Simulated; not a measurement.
# Cs3LiCl4: the cost of one run

Computed with an electronic-structure code (DFT PBE, scalar-relativistic, plane waves, PAW, unless a step's input says otherwise).

1 further run of the same task is left out (it didn't finish).

## 1. The structure to begin with

The structure is cubic, space group P-43m (No. 215). The conventional cell has a = 6.768 Å, b = 6.768 Å, c = 6.768 Å, α = 90.00°, β = 90.00°, γ = 90.00°. Cs (site symmetry -42m) is surrounded by 4 Cl at 2.88 Å. Li (site symmetry -43m) is surrounded by 4 Cl at 2.75 Å. Cl (site symmetry 3m) has 1 Li at 2.75 Å and 3 Cs at 2.88 Å as nearest neighbours.

Coordinates:

```
CELL_PARAMETERS angstrom
6.76755 0.00000 0.00000
0.00000 6.76755 0.00000
0.00000 0.00000 6.76755
ATOMIC_POSITIONS crystal
Cs 0.50000 0.00000 0.00000
Cs 0.00000 0.50000 0.00000
Cs 0.00000 0.00000 0.50000
Li 0.00000 0.00000 0.00000
Cl 0.23500 0.23500 0.23500
Cl 0.23500 0.76500 0.76500
Cl 0.76500 0.76500 0.23500
Cl 0.76500 0.23500 0.76500
```

This is candidate A: VCu3S4 type (P-43m, No. 215).

(A quick probe on a coarse mesh, which set the mesh and smearing, is not shown.)

## 3. Coarse relaxation (candidate A)

Input file input.yaml:

```yaml
crystal:
  lattice:
    - [6.7675506551, 0.0, 0.0]
    - [0.0, 6.7675506551, 0.0]
    - [0.0, 0.0, 6.7675506551]
  atoms:
    - { symbol: Cs, position: [0.5, 0.0, 0.0] }
    - { symbol: Cs, position: [0.0, 0.5, 0.0] }
    - { symbol: Cs, position: [0.0, 0.0, 0.5] }
    - { symbol: Li, position: [0.0, 0.0, 0.0] }
    - { symbol: Cl, position: [0.235, 0.235, 0.235] }
    - { symbol: Cl, position: [0.235, 0.765, 0.765] }
    - { symbol: Cl, position: [0.765, 0.765, 0.235] }
    - { symbol: Cl, position: [0.765, 0.235, 0.765] }
basis:
  ecutwfc: 420
kpoints:
  mp_grid: { grid: [4, 4, 4] }
hamiltonian:
  xc: pbe
scf:
  occupations: { method: gaussian, width: 0.1 }
  lower_state_search: "off"
output:
  forces: true
  stress: true
  eigenvalues: true
relax:
  adjacent_minimum: "off"
  f_tol: 0.04
  max_steps: 70
  cell: { stress_tol: 0.4 }
```

Run with:

```sh
> dft run input.yaml --threads 1 --pin off --max-ram 2560MiB --backend cpu --events-out ev --progress --plain --runs-dir out
```

Q: Estimate wall time and peak memory on 1 thread of Arm Neoverse V1, shared host.

About 2 min, with a peak of 0.64 GiB.
